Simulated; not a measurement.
# HfMoC2: a trial structure relaxed

Aim: relax a trial structure of HfMoC2 and see where it ends.

Program: an electronic-structure code. Level of theory: DFT PBE, scalar-relativistic, plane waves, PAW. These are calculated values, not measurements.

## 1. The structure to begin with

The structure is hexagonal, space group P-6m2 (No. 187). The conventional cell has a = 4.194 Å, b = 4.194 Å, c = 4.373 Å, α = 90.00°, β = 90.00°, γ = 120.00°. Hf (site symmetry -6m2) has 3 Mo at 2.42 Å and 3 C at 2.42 Å as nearest neighbours. Mo (site symmetry -6m2) is surrounded by 3 Hf at 2.42 Å and 3 C at 2.42 Å. C (site symmetry -6m2) has 2 C at 2.19 Å and 3 Mo at 2.42 Å and 3 Hf at 2.42 Å as nearest neighbours. C (site symmetry -6m2) has 2 C at 2.19 Å as nearest neighbours.

Structure file:

```
CELL_PARAMETERS angstrom
4.19386 0.00000 0.00000
-2.09693 3.63199 0.00000
0.00000 0.00000 4.37265
ATOMIC_POSITIONS crystal
Hf 0.33333 0.66667 0.50000
Mo 0.00000 0.00000 0.50000
C 0.66667 0.33333 0.50000
C 0.66667 0.33333 0.00000
```

Recipe of the guess: random cell by space group and Wyckoff sites (P-6m2, No. 187). Its size is a rough estimate.

## 2. Probe: one point on a coarse mesh

The input, input.yaml:

```yaml
crystal:
  lattice:
    - [4.19385646, 0.0, 0.0]
    - [-2.09692823, 3.63198624, 0.0]
    - [0.0, 0.0, 4.3726471]
  atoms:
    - { symbol: Hf, position: [0.33333333, 0.66666667, 0.5] }
    - { symbol: Mo, position: [0.0, 0.0, 0.5] }
    - { symbol: C, position: [0.66666667, 0.33333333, 0.5] }
    - { symbol: C, position: [0.66666667, 0.33333333, 0.0] }
basis:
  ecutwfc: 420
kpoints:
  mp_grid: { grid: [6, 6, 4] }
hamiltonian:
  xc: pbe
scf:
  occupations: { method: gaussian, width: 0.1 }
  lower_state_search: "off"
output:
  forces: true
  stress: true
  eigenvalues: true
```

Started as:

```sh
$ dft run input.yaml --threads 1 --pin off --max-ram 2560MiB --backend cpu --events-out ev --progress --plain --runs-dir out
```

The program printed, shortened:

```text
[...]
SCF converged after 9 iterations
Free energy (F): -21168.674318 eV
[...]
E sigma→0 (E₀):  -21168.666449 eV
Entropy (-TS):   -0.015738 eV (-3.935 meV/atom)
Fermi energy:    12.678872 eV
[...]
--- Forces (eV/Å), atoms counted from 1 ---
  atom   1  Hf    -0.00000000     0.00000000    -0.00000000
  atom   2  Mo     0.00000000    -0.00000000     0.00000000
  atom   3  C      0.00000000    -0.00000000     0.00000000
  atom   4  C     -0.00000000     0.00000000    -0.00000000
[...]
--- Stress (GPa, compression-positive) ---
        4.828627       0.000000       0.000000
        0.000000       4.828627       0.000000
        0.000000       0.000000     -22.468752
  P = ⅓ Tr σ = -4.2705 GPa (-42.705 kbar)
--- Band table (eV; the first three rows and the last of 21) ---
[...]
```

Run time: 4.5 s. Hardware: 1 thread of AMD EPYC 7R43 (Zen 3), shared host; peak memory 0.43 GiB.

The probe gives pressure -4.3 GPa, largest force 0.00 eV/Å, gap on this mesh none (metal). A guess like this is first relaxed loosely on the coarse mesh.

## 3. Rough relaxation on the coarse mesh

Edit input.yaml of step 2 so:

```diff
@@ -23 +23,6 @@
   eigenvalues: true
+relax:
+  adjacent_minimum: "off"
+  f_tol: 0.04
+  max_steps: 70
+  cell: { stress_tol: 0.4 }
```

Started as:

```sh
$ dft run input.yaml --threads 1 --pin off --max-ram 2560MiB --backend cpu --events-out ev --progress --plain --runs-dir out
```

The program printed:

```text
Warning: RAYON_NUM_THREADS=1 ignored (pool sized by the plan → 1); use --threads N
Engine: dft, x86_64-unknown-linux-gnu
Pseudopotentials: kind: paw
Pseudopotential: Hf, paw, valence charge 26, recommended cutoff 420 eV (normal), Hf.paw
Pseudopotential: Mo, paw, valence charge 14, recommended cutoff 420 eV (normal), Mo.paw
Pseudopotential: C, paw, valence charge 4, recommended cutoff 420 eV (normal), C.paw
Functional definition: PBE
  parameter kappa = 0.804
  parameter beta = 0.06672455060314922
  exchange = pbe_x(kappa = kappa, mu = beta*pi^2/3)
  correlation = pbe_c(beta = beta)
Crystal: 4 atoms, lattice volume = 66.604 Å³
Basis set: ecut = 420 eV, 1269 PW (Γ), exchange–correlation on 60×60×60 points (8 copies of the dense FFT grid, shifted against one another)
Bands: 29, of which v1, the nominal top of the filled ones, is band 24 counted from 1 (23 counted from 0)
Symmetry: 12 space group operations
Space group: P-6m2 (ITA 187), of the structure as read, at distance tolerance 4.1e-5 Å
k-points: 21 of 144 (time reversal used)
Non-local potential: Hf, projectors of the file, l = 0: 3, l = 1: 2, l = 2: 2, l = 3: 3
Non-local potential: Mo, projectors of the file, l = 0: 3, l = 1: 2, l = 2: 2, l = 3: 1
Non-local potential: C, projectors of the file, l = 0: 2, l = 1: 2, l = 2: 1
PAW form: soft (Blöchl's): semilocal exchange-correlation on the pseudo side does not see the compensation charge
PAW one-centre angular grid: Hf, 590 points (default); XC on 64 Gauss nodes
PAW one-centre angular grid: Mo, 590 points (default); XC on 64 Gauss nodes
PAW one-centre angular grid: C, 110 points (default); XC on 64 Gauss nodes
Initial density: superposition of atomic densities (neutral atoms: chi_scale 0, normalization atom), corrected by the library's trained network
Initial wavefunctions: pseudopotential atomic-orbital guess
Functional: x = pbe(κ = 0.804, μ = 0.2195149727645171), c = pbe(β = 0.06672455060314922)
SCF iter   1: F=—  HF=-21168.683820 eV  |F-HF|=—  |Δ(HF+E_count)|=         —  Δρ=9.83e-3  dr2=8.32e-2  ethr=1.77e-3  ⟨swp⟩=4.8  Hψ=2178  notcnv=0
preconditioner: auto → Kerker (q_TF=auto, 2.583 Å⁻¹)  [metal: Δε(μ)=0.104 eV  Ē_g=8.968 eV  σ=0.100 eV  W_gap=0.47  n_scr=20 (ndim 8)  ℏωp=25.7 eV  f_vac=0.003  D(μ)=3.04/eV (n_scr^D=22)]
SCF iter   2: F=—  HF=-21168.676916 eV  |F-HF|=—  |Δ(HF+E_count)|=   6.90e-3  Δρ=5.16e-3  dr2=2.35e-2  ethr=1.73e-4  ⟨swp⟩=1.0  Hψ=777  notcnv=0  defer=1
SCF iter   3: F=—  HF=-21168.674259 eV  |F-HF|=—  |Δ(HF+E_count)|=   2.66e-3  Δρ=1.12e-3  dr2=1.24e-3  ethr=4.90e-5  ⟨swp⟩=2.0  Hψ=683  notcnv=0  defer=1
SCF iter   4: F=—  HF=-21168.674364 eV  |F-HF|=—  |Δ(HF+E_count)|=   1.05e-4  Δρ=5.57e-4  dr2=2.77e-4  ethr=2.58e-6  ⟨swp⟩=2.0  Hψ=1104  notcnv=0  defer=1
SCF iter   5: F=—  HF=-21168.674310 eV  |F-HF|=—  |Δ(HF+E_count)|=   5.46e-5  Δρ=2.11e-4  dr2=6.29e-5  ethr=5.77e-7  ⟨swp⟩=2.0  Hψ=1104  notcnv=0  defer=1
SCF iter   6: F=—  HF=-21168.674276 eV  |F-HF|=—  |Δ(HF+E_count)|=   3.39e-5  Δρ=1.13e-4  dr2=1.65e-5  ethr=1.31e-7  ⟨swp⟩=2.6  Hψ=1056  notcnv=0  defer=2
SCF iter   7: F=—  HF=-21168.674318 eV  |F-HF|=—  |Δ(HF+E_count)|=   4.24e-5  Δρ=4.42e-5  dr2=2.97e-6  ethr=3.43e-8  ⟨swp⟩=2.4  Hψ=795  notcnv=0  defer=2
SCF iter   8: F=—  HF=-21168.674318 eV  |F-HF|=—  |Δ(HF+E_count)|=   1.33e-7  Δρ=9.92e-6  dr2=8.92e-8  ethr=2.08e-10  ⟨swp⟩=5.3  Hψ=2809  notcnv=0
SCF iter   9: F=-21168.674318 eV  HF=-21168.674318 eV  |F-HF|=8.73e-10  |Δ(HF+E_count)|=   1.10e-8  Δρ=2.59e-6  dr2=4.37e-9  ethr=1.86e-10  ⟨swp⟩=4.0  Hψ=2040  notcnv=0
SCF 1 converged in 9 iterations: F = -21168.674318 eV  dr2 = 4.37e-9
relax step   1: F+E_penalty+E_count = -21168.67431843 eV  Δ(F+E_penalty+E_count) = +0.000e0 eV  max|allowed force component| = 2.220e-16 eV/Å  Δτ_max = 0.0000 Å  P = -4.270 GPa  Ω = 66.604 Å³  (9 SCF iters, dr2 threshold 1.00e-7 eV, accepted)
Crystal: 4 atoms, lattice volume = 64.258 Å³
Basis set: ecut = 420 eV, 1219 PW (Γ), exchange–correlation on 60×60×60 points (8 copies of the dense FFT grid, shifted against one another)
Initial density: handed on by an earlier stage of this run
Initial wavefunctions: those handed on with the density
iter 1 solved again at ethr=5.86e-5 eV; its pass at ethr=3.10e-3 eV (dr2=2.81e-2 eV) is discarded
SCF iter   1: F=—  HF=-21169.164827 eV  |F-HF|=—  |Δ(HF+E_count)|=         —  Δρ=5.28e-3  dr2=2.76e-2  ethr=5.86e-5  ⟨swp⟩=2.0  Hψ=3896  notcnv=0
preconditioner: auto → Kerker (q_TF=auto, 2.599 Å⁻¹)  [metal: Δε(μ)=0.040 eV  Ē_g=9.141 eV  σ=0.100 eV  W_gap=0.21  n_scr=20 (ndim 8)  ℏωp=26.2 eV  f_vac=0.000  D(μ)=3.31/eV (n_scr^D=28)]
SCF iter   2: F=—  HF=-21169.161992 eV  |F-HF|=—  |Δ(HF+E_count)|=   2.84e-3  Δρ=2.85e-3  dr2=7.15e-3  ethr=5.75e-5  ⟨swp⟩=1.9  Hψ=644  notcnv=0
SCF iter   3: F=—  HF=-21169.161496 eV  |F-HF|=—  |Δ(HF+E_count)|=   4.96e-4  Δρ=5.73e-4  dr2=2.69e-4  ethr=1.49e-5  ⟨swp⟩=2.0  Hψ=953  notcnv=0
SCF iter   4: F=—  HF=-21169.161300 eV  |F-HF|=—  |Δ(HF+E_count)|=   1.96e-4  Δρ=4.48e-4  dr2=1.48e-4  ethr=5.61e-7  ⟨swp⟩=2.0  Hψ=1121  notcnv=0
SCF iter   5: F=—  HF=-21169.161325 eV  |F-HF|=—  |Δ(HF+E_count)|=   2.44e-5  Δρ=1.44e-4  dr2=2.57e-5  ethr=3.08e-7  ⟨swp⟩=2.0  Hψ=940  notcnv=0
SCF iter   6: F=—  HF=-21169.161324 eV  |F-HF|=—  |Δ(HF+E_count)|=   9.70e-7  Δρ=5.52e-5  dr2=4.17e-6  ethr=5.36e-8  ⟨swp⟩=2.0  Hψ=961  notcnv=0
SCF iter   7: F=-21169.161324 eV  HF=-21169.161324 eV  |F-HF|=5.81e-8  |Δ(HF+E_count)|=   8.22e-8  Δρ=1.83e-5  dr2=3.17e-7  ethr=8.33e-10  ⟨swp⟩=4.7  Hψ=3194  notcnv=0
SCF 2 converged in 7 iterations: F = -21169.161324 eV  dr2 = 3.17e-7
relax step   2: F+E_penalty+E_count = -21169.16132374 eV  Δ(F+E_penalty+E_count) = -4.870e-1 eV  max|allowed force component| = 4.926e-17 eV/Å  Δτ_max = 0.0000 Å  P = -5.413 GPa  Ω = 64.258 Å³  energy of the carried Pulay correction = +2.520e-3 eV  (7 SCF iters, dr2 threshold 4.00e-7 eV, accepted)
Crystal: 4 atoms, lattice volume = 61.526 Å³
Basis set: ecut = 420 eV, 1183 PW (Γ), exchange–correlation on 60×60×60 points (8 copies of the dense FFT grid, shifted against one another)
iter 1 solved again at ethr=9.97e-5 eV; its pass at ethr=3.10e-3 eV (dr2=4.78e-2 eV) is discarded
SCF iter   1: F=—  HF=-21169.637163 eV  |F-HF|=—  |Δ(HF+E_count)|=         —  Δρ=6.75e-3  dr2=4.81e-2  ethr=9.97e-5  ⟨swp⟩=2.0  Hψ=4241  notcnv=0
preconditioner: auto → Kerker (q_TF=auto, 2.618 Å⁻¹)  [metal: Δε(μ)=0.041 eV  Ē_g=9.272 eV  σ=0.100 eV  W_gap=0.23  n_scr=20 (ndim 8)  ℏωp=26.8 eV  f_vac=0.000  D(μ)=5.13/eV (n_scr^D=70)]
SCF iter   2: F=—  HF=-21169.632001 eV  |F-HF|=—  |Δ(HF+E_count)|=   5.16e-3  Δρ=3.70e-3  dr2=1.32e-2  ethr=9.97e-5  ⟨swp⟩=1.9  Hψ=639  notcnv=0
SCF iter   3: F=—  HF=-21169.630921 eV  |F-HF|=—  |Δ(HF+E_count)|=   1.08e-3  Δρ=7.57e-4  dr2=3.97e-4  ethr=2.75e-5  ⟨swp⟩=2.0  Hψ=949  notcnv=0
SCF iter   4: F=—  HF=-21169.630718 eV  |F-HF|=—  |Δ(HF+E_count)|=   2.03e-4  Δρ=5.42e-4  dr2=1.77e-4  ethr=8.28e-7  ⟨swp⟩=3.1  Hψ=1316  notcnv=0
SCF iter   5: F=—  HF=-21169.630722 eV  |F-HF|=—  |Δ(HF+E_count)|=   4.65e-6  Δρ=2.58e-4  dr2=8.21e-5  ethr=3.69e-7  ⟨swp⟩=2.0  Hψ=1076  notcnv=0
SCF iter   6: F=—  HF=-21169.630711 eV  |F-HF|=—  |Δ(HF+E_count)|=   1.12e-5  Δρ=8.09e-5  dr2=7.54e-6  ethr=1.71e-7  ⟨swp⟩=2.0  Hψ=949  notcnv=0
SCF iter   7: F=-21169.630711 eV  HF=-21169.630711 eV  |F-HF|=1.44e-7  |Δ(HF+E_count)|=   4.33e-7  Δρ=1.90e-5  dr2=3.61e-7  ethr=8.33e-10  ⟨swp⟩=6.9  Hψ=4091  notcnv=0
SCF 3 converged in 7 iterations: F = -21169.630711 eV  dr2 = 3.61e-7
relax step   3: F+E_penalty+E_count = -21169.63071065 eV  Δ(F+E_penalty+E_count) = -4.694e-1 eV  max|allowed force component| = 7.633e-17 eV/Å  Δτ_max = 0.0000 Å  P = -5.308 GPa  Ω = 61.526 Å³  energy of the carried Pulay correction = +5.564e-3 eV  (7 SCF iters, dr2 threshold 4.00e-7 eV, accepted)
[... from here on, the SCF cycles and remarks between the steps are left out ...]
relax step   4: F+E_penalty+E_count = -21170.10606868 eV  Δ(F+E_penalty+E_count) = -4.754e-1 eV  max|allowed force component| = 2.417e-16 eV/Å  Δτ_max = 0.0000 Å  P = -5.344 GPa  Ω = 58.811 Å³  energy of the carried Pulay correction = +8.720e-3 eV  (8 SCF iters, dr2 threshold 4.00e-7 eV, accepted)
relax step   5: F+E_penalty+E_count = -21170.63901251 eV  Δ(F+E_penalty+E_count) = -5.329e-1 eV  max|allowed force component| = 1.076e-16 eV/Å  Δτ_max = 0.0000 Å  P = -5.230 GPa  Ω = 55.956 Å³  energy of the carried Pulay correction = +1.219e-2 eV  (8 SCF iters, dr2 threshold 4.00e-7 eV, accepted)
relax step   6: F+E_penalty+E_count = -21171.28781630 eV  Δ(F+E_penalty+E_count) = -6.488e-1 eV  max|allowed force component| = 7.401e-17 eV/Å  Δτ_max = 0.0000 Å  P = -3.075 GPa  Ω = 53.310 Å³  energy of the carried Pulay correction = +1.555e-2 eV  (8 SCF iters, dr2 threshold 4.00e-7 eV, accepted)
relax step   7: F+E_penalty+E_count = -21171.91583436 eV  Δ(F+E_penalty+E_count) = -6.280e-1 eV  max|allowed force component| = 8.515e-17 eV/Å  Δτ_max = 0.0000 Å  P = +2.703 GPa  Ω = 50.866 Å³  energy of the carried Pulay correction = +1.879e-2 eV  (8 SCF iters, dr2 threshold 4.00e-7 eV, accepted)
relax step   8: F+E_penalty+E_count = -21172.86418755 eV  Δ(F+E_penalty+E_count) = -9.484e-1 eV  max|allowed force component| = 8.132e-17 eV/Å  Δτ_max = 0.0000 Å  P = +2.657 GPa  Ω = 49.747 Å³  energy of the carried Pulay correction = +2.033e-2 eV  (7 SCF iters, dr2 threshold 4.00e-7 eV, accepted)
relax step   9: F+E_penalty+E_count = -21173.31698450 eV  Δ(F+E_penalty+E_count) = -4.528e-1 eV  max|allowed force component| = 3.556e-17 eV/Å  Δτ_max = 0.0000 Å  P = +17.168 GPa  Ω = 48.156 Å³  energy of the carried Pulay correction = +2.257e-2 eV  (7 SCF iters, dr2 threshold 4.00e-7 eV, accepted)
relax step  10: F+E_penalty+E_count = -21173.52548675 eV  Δ(F+E_penalty+E_count) = -2.085e-1 eV  max|allowed force component| = 3.672e-17 eV/Å  Δτ_max = 0.0000 Å  P = +1.789 GPa  Ω = 51.825 Å³  energy of the carried Pulay correction = +1.757e-2 eV  (8 SCF iters, dr2 threshold 4.00e-7 eV, accepted)
relax step  11: F+E_penalty+E_count = -21173.54434817 eV  Δ(F+E_penalty+E_count) = -1.886e-2 eV  max|allowed force component| = 1.148e-16 eV/Å  Δτ_max = 0.0000 Å  P = +0.504 GPa  Ω = 52.838 Å³  energy of the carried Pulay correction = +1.625e-2 eV  (7 SCF iters, dr2 threshold 4.00e-7 eV, accepted)
relax step  12: F+E_penalty+E_count = -21173.54435841 eV  Δ(F+E_penalty+E_count) = -1.024e-5 eV  max|allowed force component| = 1.587e-16 eV/Å  Δτ_max = 0.0000 Å  P = -0.048 GPa  Ω = 52.998 Å³  energy of the carried Pulay correction = +1.604e-2 eV  (6 SCF iters, dr2 threshold 4.00e-7 eV, accepted)
relax step  13: F+E_penalty+E_count = -21173.59181643 eV  Δ(F+E_penalty+E_count) = -4.746e-2 eV  max|allowed force component| = 1.618e-16 eV/Å  Δτ_max = 0.0000 Å  P = +0.901 GPa  Ω = 52.998 Å³  stress off target by 1.51e0 GPa  SCF on the basis re-selected at this cell (its energy is not comparable with the rows above)  (6 SCF iters)
relax step  14: F+E_penalty+E_count = -21173.59404074 eV  Δ(F+E_penalty+E_count) = -2.224e-3 eV  max|allowed force component| = 5.060e-17 eV/Å  Δτ_max = 0.0000 Å  P = +0.124 GPa  Ω = 53.492 Å³  energy of the carried Pulay correction = -8.391e-4 eV  (6 SCF iters, dr2 threshold 4.00e-7 eV, accepted)
iter 1 solved again at ethr=3.77e-8 eV; its pass at ethr=3.10e-3 eV (dr2=1.81e-5 eV) is discarded
SCF iter   1: F=—  HF=-21173.594726 eV  |F-HF|=—  |Δ(HF+E_count)|=         —  Δρ=7.26e-5  dr2=2.44e-7  ethr=3.77e-8  ⟨swp⟩=4.0  Hψ=4009  notcnv=0
preconditioner: auto → Kerker (q_TF=auto, 2.679 Å⁻¹)  [metal: Δε(μ)=0.088 eV  Ē_g=13.455 eV  σ=0.100 eV  W_gap=0.47  n_scr=14 (ndim 8)  ℏωp=31.1 eV  f_vac=0.000  D(μ)=3.99/eV (n_scr^D=44)]
SCF iter   2: F=—  HF=-21173.594740 eV  |F-HF|=—  |Δ(HF+E_count)|=   1.44e-5  Δρ=3.82e-5  dr2=8.28e-8  ethr=5.08e-10  ⟨swp⟩=2.0  Hψ=924  notcnv=0
SCF iter   3: F=—  HF=-21173.594742 eV  |F-HF|=—  |Δ(HF+E_count)|=   1.82e-6  Δρ=8.29e-6  dr2=7.83e-9  ethr=1.72e-10  ⟨swp⟩=2.0  Hψ=1102  notcnv=0
iter 4 did not close the SCF: its close was put off for the readings that it lacked (scf_convergence_deferred on its scf_iter line)
SCF iter   4: F=-21173.594742 eV  HF=-21173.594742 eV  |F-HF|=5.75e-10  |Δ(HF+E_count)|=   6.13e-8  Δρ=1.92e-6  dr2=1.57e-9  ethr=1.63e-11  ⟨swp⟩=2.1  Hψ=949  notcnv=0
iter 5 did not close the SCF: its close was put off for the readings that it lacked (scf_convergence_deferred on its scf_iter line)
SCF iter   5: F=-21173.594742 eV  HF=-21173.594742 eV  |F-HF|=6.55e-11  |Δ(HF+E_count)|=  8.66e-10  Δρ=4.46e-7  dr2=1.34e-10  ethr=3.27e-12  ⟨swp⟩=2.0  Hψ=1045  notcnv=0
SCF iter   6: F=-21173.594742 eV  HF=-21173.594742 eV  |F-HF|=1.46e-11  |Δ(HF+E_count)|=    0.00e0  Δρ=1.20e-7  dr2=6.96e-12  ethr=1.00e-12  ⟨swp⟩=2.8  Hψ=1960  notcnv=0
SCF 15 converged in 6 iterations: F = -21173.594742 eV  dr2 = 6.96e-12
relax step  15: F+E_penalty+E_count = -21173.59474192 eV  Δ(F+E_penalty+E_count) = -7.012e-4 eV  max|allowed force component| = 5.450e-17 eV/Å  Δτ_max = 0.0000 Å  P = +0.143 GPa  Ω = 53.492 Å³  stress off target by 2.03e-1 GPa  SCF on the basis re-selected at this cell (its energy is not comparable with the rows above)  (6 SCF iters)
basis re-selected at this cell: Δ(F+E_penalty+E_count) = -7.012e-4 eV, ΔP = +0.019 GPa vs the last step (what re-selecting the basis moved, of the pressure what is left beyond the Pulay correction that the steps carried, after the strain that the cell walked since its last selection, with what the two solves' SCF thresholds leave and, on support functions, any second-order correction that the steps lacked; it is no measure of the basis error at this ecutwfc). This SCF's stress stands 2.03e-1 GPa from its target on what of the cell is left free (relax.cell.stress_tol is 4.00e-1 GPa) and its largest allowed force component is 5.45e-17 eV/Å (relax.f_tol is 4.00e-2 eV/Å): within both
SCF converged after 6 iterations
Free energy (F): -21173.594742 eV
Harris-Foulkes:  -21173.594742 eV  (|F-HF|=1.46e-11)
Internal energy: -21173.574810 eV  (E = F + TS)
E sigma→0 (E₀):  -21173.584776 eV
Entropy (-TS):   -0.019932 eV (-4.983 meV/atom)
Fermi energy:    17.225361 eV
--- Per-component energies (eV) ---
  E_band       = -72.399809
  E_kinetic    = 1047.521733
  E_local      = -6960.751384  (includes V_loc(G=0)·N_el)
  E_nonlocal   = -1044.085432
  E_hartree    = 3117.704621
  E_xc         = -578.063374
  E_vxc        = -612.203811  (∫ρ·V_xc dr)
  E_paw        = -10329.093838  (= ΣΔE_a)
  E_vpaw       = 1261.709695  (= ΣTr[D̂ρ^β])
  E_aug_tail   = 0.000055  (compensation charges beyond the density's cutoff)
  E_ewald      = -6426.807192
  E_smearing   = -0.019932  (= −TS)
  E_closure    = 0.000000  (closes the sum)
  Σ components = -21173.594742   (vs F -21173.594742, Δ=0.00e0)
--- Forces (eV/Å), atoms counted from 1 ---
  atom   1  Hf    -0.00000000    -0.00000000    -0.00000000
  atom   2  Mo    -0.00000000     0.00000000     0.00000000
  atom   3  C      0.00000000     0.00000000     0.00000000
  atom   4  C      0.00000000     0.00000000     0.00000000
  max |Σ_I F_I| component: 1.16e-17 eV/Å
--- Stress (GPa, compression-positive) ---
        0.203418       0.000000      -0.000000
        0.000000       0.203418      -0.000000
        0.000000      -0.000000       0.022537
  P = ⅓ Tr σ = 0.1431 GPa (1.431 kbar)
--- Band table (eV; the first three rows and the last of 21) ---
  k-point 0: bands = ["-44.6358", "-43.2521", "-17.4498", "-17.4498", "-16.7680", "-13.3467", "-13.3467", "-12.5604", "-0.6754", "5.3962", "5.3962", "5.4797", "5.4797", "5.4895", "5.4920", "5.5273", "7.0100", "9.4370", "9.4370", "12.7778", "14.8141", "15.8584", "16.6845", "16.6845", "19.3096", "19.3096", "19.7080", "19.7080", "21.6723"]
  k-point 1: bands = ["-44.5640", "-43.1898", "-17.3883", "-17.3883", "-17.2941", "-13.4484", "-13.2431", "-13.2431", "0.1271", "5.2595", "5.4466", "5.4466", "5.4591", "5.4591", "5.4641", "5.4943", "5.5113", "10.5513", "10.5513", "14.8178", "15.7632", "15.7632", "16.4409", "17.7655", "17.7655", "18.4108", "18.4108", "19.0740", "20.4826"]
  k-point 2: bands = ["-44.4912", "-43.1266", "-17.7913", "-17.3259", "-17.3259", "-14.2484", "-13.1371", "-13.1371", "2.2182", "2.4705", "5.3816", "5.4392", "5.4392", "5.4965", "5.4975", "5.5039", "5.5039", "13.5049", "13.5049", "13.9568", "13.9568", "14.4615", "14.4615", "16.2301", "18.0216", "18.0216", "19.0321", "19.3958", "19.3958"]
  k-point 20: bands = ["-44.4872", "-43.1315", "-17.7878", "-17.3418", "-17.3005", "-14.2521", "-13.1723", "-13.1173", "2.3349", "2.4242", "5.3737", "5.4437", "5.4477", "5.4869", "5.4959", "5.5024", "5.5091", "13.1795", "13.2363", "13.6986", "13.8148", "14.1924", "16.3198", "16.4913", "17.4172", "17.5748", "18.4670", "18.8410", "22.7961"]
--- Relaxed structure (13 steps of the walk, 13 accepted, 2 SCFs on fresh bases) ---
  F+E_penalty+E_count = -21173.59474192 eV   max|allowed force component| = 5.450e-17 eV/Å   (the final SCF, on the basis selected at the relaxed cell)
  cell:  # Å, volume = 53.4923 Å³
    - [4.782777417517788, 3.269168014967516e-17, 1.87834142337087e-17]
    - [-2.391388708758894, 4.142006744216936, -9.391707116854336e-18]
    - [1.9584180454135198e-17, 1.626113330601309e-32, 2.7002278342552013]
  atoms:
    - { symbol: Hf, position: [0.3333333333333333, 0.6666666666666665, 0.5000000000000001] }
    - { symbol: Mo, position: [5.319818652769038e-17, -8.326672674348916e-17, 0.5000000000000001] }
    - { symbol: C, position: [0.666666666666667, 0.3333333333333332, 0.5000000000000001] }
    - { symbol: C, position: [0.666666666666667, 0.3333333333333332, 7.703719777548943e-34] }
```

Run time: 75 s. Hardware: 1 thread of AMD EPYC 7R43 (Zen 3), shared host; peak memory 0.45 GiB.

Step by step:

```csv
step,E - E(step 1) (eV/cell),largest force component (eV/Å),pressure (GPa),volume (Å³)
1,0.0000,0.0000,-4.27,66.60
2,-0.4870,0.0000,-5.41,64.26
3,-0.9564,0.0000,-5.31,61.53
4,-1.4318,0.0000,-5.34,58.81
5,-1.9647,0.0000,-5.23,55.96
6,-2.6135,0.0000,-3.08,53.31
7,-3.2415,0.0000,2.70,50.87
8,-4.1899,0.0000,2.66,49.75
9,-4.6427,0.0000,17.17,48.16
10,-4.8512,0.0000,1.79,51.83
11,-4.8700,0.0000,0.50,52.84
12,-4.8700,0.0000,-0.05,53.00
13,-4.9175,0.0000,0.90,53.00
14,-4.9197,0.0000,0.12,53.49
15,-4.9204,0.0000,0.14,53.49
```

Step 1 is the start. Steps 13, 15 each repeat the geometry before them on a plane-wave basis chosen anew, so the energy can jump there without any move.

|  | before | after | change |
| --- | --- | --- | --- |
| a (Å) | 4.194 | 4.783 | +14.0 % |
| b (Å) | 4.194 | 4.783 | +14.0 % |
| c (Å) | 4.373 | 2.700 | -38.2 % |
| volume (Å³/atom) | 16.65 | 13.37 | -19.7 % |
| shortest distance (Å) | 2.186 | 1.350 | -38.2 % |
| space group (0.01 Å) | P-6m2 | P-6m2 | same |

Forces and stress were held to the start's 12 operations: a distortion of lower symmetry was not tested.

(Part 1 of 4 ends here.)
